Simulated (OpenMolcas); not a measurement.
# A workflow on C2H8Cl2CuN2 (SMILES [Cl][Cu]1([Cl])<-[NH2]CC[NH2]->1)

Aim: a series of 10 runs (ROHF/ANO-RCC-MB, CASSCF(13,7)/ANO-RCC-VDZ, CASPT2(13,7)/ANO-RCC-VDZ, SC-NEVPT2(13,7)/ANO-RCC-VDZ, MC-PDFT[tPBE](13,7)/ANO-RCC-VDZ) of C2H8Cl2CuN2. 

Program for the calculation: OpenMolcas 26.06.

## (1) The structure to begin with

The species is C2H8Cl2CuN2 (15 atoms), meant as a doublet with charge 0. SMILES: `[Cl][Cu]1([Cl])<-[NH2]CC[NH2]->1`. Geometry: a GFN2-xTB relaxation, a rough one for these elements and not checked as a minimum. This is one conformer, not always the lowest.

Bond lengths: Cu1–N2 2.138 Å, N2–C3 1.459 Å, C3–C4 1.531 Å, Cu1–N5 2.137 Å, C4–N5 1.459 Å, Cu1–Cl14 2.184 Å, Cu1–Cl15 2.184 Å, N2–H6 1.016 Å, N2–H7 1.015 Å, C3–H8 1.096 Å, C3–H9 1.092 Å, C4–H10 1.092 Å, C4–H11 1.096 Å, N5–H12 1.016 Å, N5–H13 1.015 Å. Some angles: Cu1–N2–C3 111.7°, N2–Cu1–N5 78.6°, N2–Cu1–Cl14 166.5°, N2–Cu1–Cl15 88.2°, N5–Cu1–Cl14 88.2°, N5–Cu1–Cl15 166.6°, Cl14–Cu1–Cl15 105.0°, N2–C3–C4 107.5°, C3–C4–N5 107.5°, Cu1–N5–C4 111.5°.

## (2) A single-point energy at ROHF/ANO-RCC-MB (DKH2) (run 1)

File step1.inp:

```
* C2H8Cl2CuN2 Hartree-Fock
>>> EXPORT MOLCAS_PRINT=2

&GATEWAY
  Coord
  15
  angstrom
  Cu      -1.218910      -1.236120       0.020910
  N        0.907020      -1.008780       0.029400
  C        1.306010       0.344110      -0.344200
  C        0.326430       1.313730       0.321990
  N       -1.022920       0.891500      -0.039500
  H        1.180310      -1.234120       0.981720
  H        1.289260      -1.725680      -0.579500
  H        2.335360       0.580080      -0.049810
  H        1.224070       0.437040      -1.429390
  H        0.427100       1.240380       1.406770
  H        0.544700       2.343990       0.019000
  H       -1.252760       1.143370      -0.996840
  H       -1.742920       1.275760       0.564450
  Cl      -3.384540      -0.966570       0.112580
  Cl      -0.918210      -3.398690      -0.017580
  Basis=ANO-RCC-MB
  Group=NoSym

&SEWARD

&SCF
  UHF
  Spin=2
  PrOrbitals=1

&RASSCF
  FileOrb=$Project.UnaOrb
  Spin=2
  Nactel=1 0 0
  Inactive=48
  Ras2=1
  OutOrbitals=Canonical
  OrbListing=NoCore
```

Launch:

```bash
$ export MOLCAS_MEM=1860
$ pymolcas step1.inp > step1.log
```

Output:

```text
--- Start Module: gateway ---
[...]
--- Stop Module: gateway /rc=_RC_ALL_IS_WELL_ ---
[...]
      Basis functions           64
[...]
--- Start Module: scf ---
[...]
       Convergence after  18 Iterations
[...]
::    Total SCF energy                              -2764.1953373902
[...]
      Total spin, S                                     0.5008280994
[...]
--- Stop Module: scf /rc=_RC_ALL_IS_WELL_ ---
[...]
--- Start Module: rasscf ---
[...]
      Number of active orbitals                  1
[...]
      Spin quantum number                      0.5
[...]
      Active orbitals                            1
[...]
      Number of CSFs                             1
[...]
      Number of root(s) required                 1
[...]
      Convergence after  8 iterations
[...]
      printout of CI-coefficients larger than  0.05 for root  1
      energy=   -2764.194983
      conf/sym  1     Coeff  Weight
             1  u   1.00000 1.00000
      Natural orbitals and occupation numbers for root  1
      sym 1:   1.000000
      ************************************************************************************************************************
      *                                                    Final results                                                     *
[...]
::    RASSCF root number  1 Total energy:  -2764.19498281
[...]
      Total electronic charge=   97.000000
      Total            charge=   -0.000000
[...]
      Dipole Moment (debye):
      Origin of the operator (angstrom)=   -1.0634   -1.0786    0.0215
                   X=  9.2214E+00               Y=  9.3478E+00               Z= -2.3277E-01           Total=  1.3133E+01
      Quadrupole Moment (debye*angstrom):
[...]
--- Stop Module: rasscf /rc=_RC_ALL_IS_WELL_ ---
[...]
```

Wall time 20 s (1 thread of Arm Neoverse V1, shared host); peak memory 0.42 GiB.

## (3) The vertical excitations at CASSCF(13,7)/ANO-RCC-VDZ (DKH2, RICD fitting, 5 states averaged) (run 2)

File step2.input:

```
* C2H8Cl2CuN2 CASSCF

&gateway
 coord
 15
 angstrom
 Cu      -1.218910      -1.236120       0.020910
 N        0.907020      -1.008780       0.029400
 C        1.306010       0.344110      -0.344200
 C        0.326430       1.313730       0.321990
 N       -1.022920       0.891500      -0.039500
 H        1.180310      -1.234120       0.981720
 H        1.289260      -1.725680      -0.579500
 H        2.335360       0.580080      -0.049810
 H        1.224070       0.437040      -1.429390
 H        0.427100       1.240380       1.406770
 H        0.544700       2.343990       0.019000
 H       -1.252760       1.143370      -0.996840
 H       -1.742920       1.275760       0.564450
 Cl      -3.384540      -0.966570       0.112580
 Cl      -0.918210      -3.398690      -0.017580
 basis=ANO-RCC-MB
 group=NoSym

&seward

&rasscf
 fileorb=$CurrDir/step1.RasOrb
 alter=6
 1 30 43
 1 31 44
 1 32 45
 1 33 46
 1 34 47
 1 35 48
 spin=2
 nactel=13 0 0
 inactive=42
 ras2=7
 ciroot=5 5 1
 orblisting=Nothing
>>> COPY $Project.RunFile RUNFIL1
>>> COPY $Project.RasOrb INPORB

&gateway
 coord
 15
 angstrom
 Cu      -1.218910      -1.236120       0.020910
 N        0.907020      -1.008780       0.029400
 C        1.306010       0.344110      -0.344200
 C        0.326430       1.313730       0.321990
 N       -1.022920       0.891500      -0.039500
 H        1.180310      -1.234120       0.981720
 H        1.289260      -1.725680      -0.579500
 H        2.335360       0.580080      -0.049810
 H        1.224070       0.437040      -1.429390
 H        0.427100       1.240380       1.406770
 H        0.544700       2.343990       0.019000
 H       -1.252760       1.143370      -0.996840
 H       -1.742920       1.275760       0.564450
 Cl      -3.384540      -0.966570       0.112580
 Cl      -0.918210      -3.398690      -0.017580
 basis=ANO-RCC-VDZ
 group=NoSym
 ricd

&seward
>>> COPY $Project.RunFile RUNFIL2

&expbas

&rasscf
 fileorb=$Project.ExpOrb
 spin=2
 nactel=13 0 0
 inactive=42
 ras2=7
 ciroot=5 5 1
 orblisting=NoCore
 orbappear=Compact
```

Launch:

```bash
$ export MOLCAS_MEM=1860
$ pymolcas step2.input > step2.log
```

Output:

```text
--- Start Module: gateway ---
[...]
--- Stop Module: gateway /rc=_RC_ALL_IS_WELL_ ---
[...]
      Basis functions           64
[...]
      Number of active orbitals                  7
[...]
      Spin quantum number                      0.5
[...]
      Active orbitals                            7
[...]
      Number of CSFs                             7
[...]
      Number of root(s) required                 5
[...]
      Convergence after 15 iterations
[...]
      printout of CI-coefficients larger than  0.05 for root  1
      energy=   -2764.194096
      conf/sym  1111111     Coeff  Weight
             1  222222u   0.99111 0.98229
             3  2222u22   0.05044 0.00254
             4  222u222   0.12030 0.01447
[...]
      Natural orbitals and occupation numbers for root  1
      sym 1:   2.000000   2.000000   2.000000   2.000000   2.000000   2.000000   1.000000
      Natural orbitals and occupation numbers for root  2
      sym 1:   1.000000   2.000000   2.000000   2.000000   2.000000   2.000000   2.000000
      Natural orbitals and occupation numbers for root  3
      sym 1:   2.000000   2.000000   1.000000   2.000000   2.000000   2.000000   2.000000
[...]
::    RASSCF root number  1 Total energy:  -2764.19409568
::    RASSCF root number  2 Total energy:  -2764.15094202
[...]
      Basis functions          105
[...]
--- Start Module: expbas ---
[...]
--- Stop Module: expbas /rc=_RC_ALL_IS_WELL_ ---
--- Start Module: rasscf ---
[...]
 ###    WARNING: Problems in orbital optimization.                           ###
 ###############################################################################
  Warning: In symmetry  1, orbital p=  44 has diagonal density matrix element D(p,p) close to two. (2 - D(p,p))=  4.645626E-10
[...]
      Convergence after 16 iterations
[...]
      Natural orbitals and occupation numbers for root  2
      sym 1:   1.000000   2.000000   2.000000   2.000000   2.000000   2.000000   2.000000
      Natural orbitals and occupation numbers for root  3
      sym 1:   2.000000   2.000000   1.000000   2.000000   2.000000   2.000000   2.000000
      Natural orbitals and occupation numbers for root  4
      sym 1:   2.000000   2.000000   2.000000   2.000000   1.000000   2.000000   2.000000
      Natural orbitals and occupation numbers for root  5
      sym 1:   2.000000   2.000000   1.000000   2.000000   2.000000   2.000000   2.000000
      ************************************************************************************************************************
      *                                                    Final results                                                     *
[...]
::    RASSCF root number  2 Total energy:  -2764.41887067
::    RASSCF root number  3 Total energy:  -2764.40668458
::    RASSCF root number  4 Total energy:  -2764.40545869
::    RASSCF root number  5 Total energy:  -2764.40319064
[...]
      Total electronic charge=   97.000000
      Total            charge=   -0.000000
[...]
      Dipole Moment (debye):
      Origin of the operator (angstrom)=   -1.0634   -1.0786    0.0215
                   X=  9.9750E+00               Y=  1.0110E+01               Z= -2.4896E-01           Total=  1.4205E+01
      Quadrupole Moment (debye*angstrom):
[...]
--- Stop Module: rasscf /rc=_RC_ALL_IS_WELL_ ---
[...]
```

Run time: 36 s. Hardware: 1 thread of Arm Neoverse V1, shared host; peak memory 0.42 GiB.

The roots found:

| excited state | energy (eV) |
| --- | --- |
| 1 | 0.941 |
| 2 | 1.273 |
| 3 | 1.306 |
| 4 | 1.368 |

Runs 3 to 6 aren't shown in full; the table further down has their settings and results.

## (4) A single-point energy at CASPT2(13,7)/ANO-RCC-VDZ (DKH2, RICD fitting, ipea shift 0.25 Eh, pt2 variant SS) (run 7)

File step7.inp:

```
>>> EXPORT MOLCAS_PRINT=2
&GATEWAY
COORD
15
angstrom
Cu      -1.218910      -1.236120       0.020910
N        0.907020      -1.008780       0.029400
C        1.306010       0.344110      -0.344200
C        0.326430       1.313730       0.321990
N       -1.022920       0.891500      -0.039500
H        1.180310      -1.234120       0.981720
H        1.289260      -1.725680      -0.579500
H        2.335360       0.580080      -0.049810
H        1.224070       0.437040      -1.429390
H        0.427100       1.240380       1.406770
H        0.544700       2.343990       0.019000
H       -1.252760       1.143370      -0.996840
H       -1.742920       1.275760       0.564450
Cl      -3.384540      -0.966570       0.112580
Cl      -0.918210      -3.398690      -0.017580
BASIS = ANO-RCC-VDZ
GROUP = NoSym
RICD
&SEWARD
&RASSCF
FILEORB = $CurrDir/step2.RasOrb
SPIN = 2
NACTEL = 13 0 0
INACTIVE = 42
RAS2 = 7
ORBLISTING = NoCore
ORBAPPEAR = Compact
&CASPT2
IMAGINARY = 0.1
```

Launch:

```bash
$ export MOLCAS_MEM=1860
$ pymolcas step7.inp > step7.log
```

Output:

```text
--- Start Module: gateway ---
[...]
--- Stop Module: gateway /rc=_RC_ALL_IS_WELL_ ---
[...]
      Basis functions          105
[...]
--- Start Module: rasscf ---
[...]
      Number of active orbitals                  7
[...]
      Spin quantum number                      0.5
[...]
      Active orbitals                            7
[...]
      Number of CSFs                             7
[...]
      Number of root(s) required                 1
[...]
 ###    WARNING: Problems in orbital optimization.                           ###
 ###############################################################################
  Warning: In symmetry  1, orbital p=  44 has diagonal density matrix element D(p,p) close to two. (2 - D(p,p))=  2.220446E-16
[...]
      Convergence after 13 iterations
[...]
      printout of CI-coefficients larger than  0.05 for root  1
      energy=   -2764.454973
      conf/sym  1111111     Coeff  Weight
             1  222222u   1.00000 1.00000
      Natural orbitals and occupation numbers for root  1
      sym 1:   2.000000   2.000000   2.000000   2.000000   2.000000   2.000000   1.000000
      ************************************************************************************************************************
      *                                                    Final results                                                     *
[...]
::    RASSCF root number  1 Total energy:  -2764.45497260
[...]
      Total electronic charge=   97.000000
      Total            charge=   -0.000000
[...]
      Dipole Moment (debye):
      Origin of the operator (angstrom)=   -1.0634   -1.0786    0.0215
                   X=  1.0047E+01               Y=  1.0184E+01               Z= -2.4904E-01           Total=  1.4308E+01
      Quadrupole Moment (debye*angstrom):
[...]
--- Stop Module: rasscf /rc=_RC_ALL_IS_WELL_ ---
[...]
--- Start Module: caspt2 ---
[...]
      E2 (Variational):          -0.8875145003
      Total energy:           -2765.3424871041
[...]
      Reference weight:           0.79413
[...]
::    CASPT2 Root  1     Total energy:  -2765.34248710
[...]
--- Stop Module: caspt2 /rc=_RC_ALL_IS_WELL_ ---
[...]
```

It took 16 s on 1 thread of Arm Neoverse V1, shared host; peak memory 0.16 GiB.

Runs 8 to 9 aren't shown in full; the table further down has their settings and results.

## (5) The excited states at CASPT2(13,7)/ANO-RCC-VDZ (DKH2, RICD fitting, ipea shift 0.25 Eh, pt2 variant RMS, 5 states averaged, sigma1 shift 0.2) (run 10)

File step10.input:

```
&gateway
  coord
  15
  angstrom
  Cu      -1.218910      -1.236120       0.020910
  N        0.907020      -1.008780       0.029400
  C        1.306010       0.344110      -0.344200
  C        0.326430       1.313730       0.321990
  N       -1.022920       0.891500      -0.039500
  H        1.180310      -1.234120       0.981720
  H        1.289260      -1.725680      -0.579500
  H        2.335360       0.580080      -0.049810
  H        1.224070       0.437040      -1.429390
  H        0.427100       1.240380       1.406770
  H        0.544700       2.343990       0.019000
  H       -1.252760       1.143370      -0.996840
  H       -1.742920       1.275760       0.564450
  Cl      -3.384540      -0.966570       0.112580
  Cl      -0.918210      -3.398690      -0.017580
  basis=ANO-RCC-VDZ
  group=NoSym
  ricd

&seward

&rasscf
  fileorb=$CurrDir/step2.RasOrb
  spin=2
  nactel=13 0 0
  inactive=42
  ras2=7
  ciroot=5 5 1
  orblisting=NoCore
  orbappear=Compact
  prwf=0.1

&caspt2
  rmultistate=all
  ipea=0.25
  sig1=0.2
```

Launch:

```bash
$ export MOLCAS_MEM=1860
$ pymolcas step10.input > step10.log
```

Output:

```text
--- Start Module: gateway ---
[...]
--- Stop Module: gateway /rc=_RC_ALL_IS_WELL_ ---
[...]
      Basis functions          105
[...]
--- Start Module: rasscf ---
[...]
      Number of active orbitals                  7
[...]
      Spin quantum number                      0.5
[...]
      Active orbitals                            7
[...]
      Number of CSFs                             7
[...]
      Number of root(s) required                 5
[...]
 ###    WARNING: Problems in orbital optimization.                           ###
 ###############################################################################
  Warning: In symmetry  1, orbital p=  44 has diagonal density matrix element D(p,p) close to two. (2 - D(p,p))=  0.000000E+00
[...]
 ###    WARNING: Problems in orbital optimization.                           ###
 ###############################################################################
  Warning: In symmetry  1, orbital p=  44 has diagonal density matrix element D(p,p) close to two. (2 - D(p,p))=  4.662937E-15
[...]
 ###    WARNING: Problems in orbital optimization.                           ###
 ###############################################################################
  Warning: In symmetry  1, orbital p=  44 has diagonal density matrix element D(p,p) close to two. (2 - D(p,p))=  4.884981E-15
[...]
      Convergence after  4 iterations
[...]
      printout of CI-coefficients larger than  0.10 for root  1
      energy=   -2764.453459
      conf/sym  1111111     Coeff  Weight
             1  222222u   0.87825 0.77131
             4  222u222  -0.37817 0.14301
             7  u222222   0.29206 0.08530
[...]
      Natural orbitals and occupation numbers for root  1
      sym 1:   2.000000   2.000000   2.000000   2.000000   2.000000   2.000000   1.000000
      Natural orbitals and occupation numbers for root  2
      sym 1:   1.000000   2.000000   2.000000   2.000000   2.000000   2.000000   2.000000
      Natural orbitals and occupation numbers for root  3
      sym 1:   2.000000   2.000000   2.000000   2.000000   1.000000   2.000000   2.000000
      Natural orbitals and occupation numbers for root  4
      sym 1:   2.000000   2.000000   1.000000   2.000000   2.000000   2.000000   2.000000
      Natural orbitals and occupation numbers for root  5
      sym 1:   2.000000   2.000000   2.000000   1.000000   2.000000   2.000000   2.000000
      ************************************************************************************************************************
      *                                                    Final results                                                     *
[...]
::    RASSCF root number  1 Total energy:  -2764.45345911
::    RASSCF root number  2 Total energy:  -2764.41887065
[...]
      Total electronic charge=   97.000000
      Total            charge=   -0.000000
[...]
      Dipole Moment (debye):
      Origin of the operator (angstrom)=   -1.0634   -1.0786    0.0215
                   X=  9.9750E+00               Y=  1.0110E+01               Z= -2.4896E-01           Total=  1.4205E+01
      Quadrupole Moment (debye*angstrom):
[...]
--- Stop Module: rasscf /rc=_RC_ALL_IS_WELL_ ---
[...]
--- Start Module: caspt2 ---
[...]
::    RMS-CASPT2 Root  2     Total energy:  -2765.28854662
::    RMS-CASPT2 Root  3     Total energy:  -2765.27419945
::    RMS-CASPT2 Root  4     Total energy:  -2765.27056375
::    RMS-CASPT2 Root  5     Total energy:  -2765.26717605
[...]
--- Stop Module: caspt2 /rc=_RC_ALL_IS_WELL_ ---
[...]
```

Run time: 32 s. Hardware: 1 thread of Arm Neoverse V1, shared host; peak memory 0.16 GiB.

The roots found:

| excited state | energy (eV) |
| --- | --- |
| 1 | 1.442 |
| 2 | 1.832 |
| 3 | 1.931 |
| 4 | 2.023 |

## (6) Overview of the runs

| run | level | integral approximation | task | energy (Eh) | dipole moment (D) of the reference | wall time |
| --- | --- | --- | --- | --- | --- | --- |
| 1 | ROHF/ANO-RCC-MB (DKH2) | none | energy | -2764.194983 | 13.13 | 20 s |
| 2 | CASSCF(13,7)/ANO-RCC-VDZ (DKH2, RICD fitting, 5 states averaged) | RICD | excited | -2764.453459 | 14.20 | 36 s |
| 3 | CASSCF(13,7)/ANO-RCC-VDZ (DKH2, RICD fitting, multiplet size 2, 5 states averaged) | RICD | magnetism | -2764.453459 | – | 12 s |
| 4 | CASPT2(13,7)/ANO-RCC-VDZ (DKH2, RICD fitting, ipea shift 0.25 Eh, multiplet size 2, pt2 variant SS, 5 states averaged) | RICD | magnetism | -2765.341538 | – | 30 s |
| 5 | SC-NEVPT2(13,7)/ANO-RCC-VDZ (DKH2, RICD fitting, pt2 variant QD-SC-NEVPT2, 5 states averaged) | RICD | excited | -2765.308921 | 14.20 | 20 s |
| 6 | MC-PDFT[tPBE](13,7)/ANO-RCC-VDZ (DKH2, RICD fitting, 5 states averaged) | RICD | excited | -2767.840499 | 14.20 | 26 s |
| 7 | CASPT2(13,7)/ANO-RCC-VDZ (DKH2, RICD fitting, ipea shift 0.25 Eh, pt2 variant SS) | RICD | energy | -2765.342487 | 14.31 | 16 s |
| 8 | SC-NEVPT2(13,7)/ANO-RCC-VDZ (DKH2, RICD fitting, pt2 variant SC-NEVPT2) | RICD | energy | -2765.309927 | 14.31 | 14 s |
| 9 | CASPT2(13,7)/ANO-RCC-VDZ (DKH2, RICD fitting, ipea shift 0.25 Eh, pt2 variant XDW, 4 states averaged, weight exponent 1) | RICD | excited | -2765.341731 | 14.21 | 32 s |
| 10 | CASPT2(13,7)/ANO-RCC-VDZ (DKH2, RICD fitting, ipea shift 0.25 Eh, pt2 variant RMS, 5 states averaged, sigma1 shift 0.2) | RICD | excited | -2765.341535 | 14.20 | 32 s |

## (7) Outcome

| quantity | value |
| --- | --- |
| run 10, CASPT2(13,7)/ANO-RCC-VDZ: energy of the lowest of 5 roots | -2765.34153 Eh |
| run 10, CASPT2(13,7)/ANO-RCC-VDZ: dipole moment (CASSCF density) | 14.20 D |
| run 10, CASPT2(13,7)/ANO-RCC-VDZ: lowest excitation energy within this active space | 1.44 eV |

**Reading.** In run 1 the basis is minimal, so the values are rough. All runs together took 4 min, the longest 36 s.
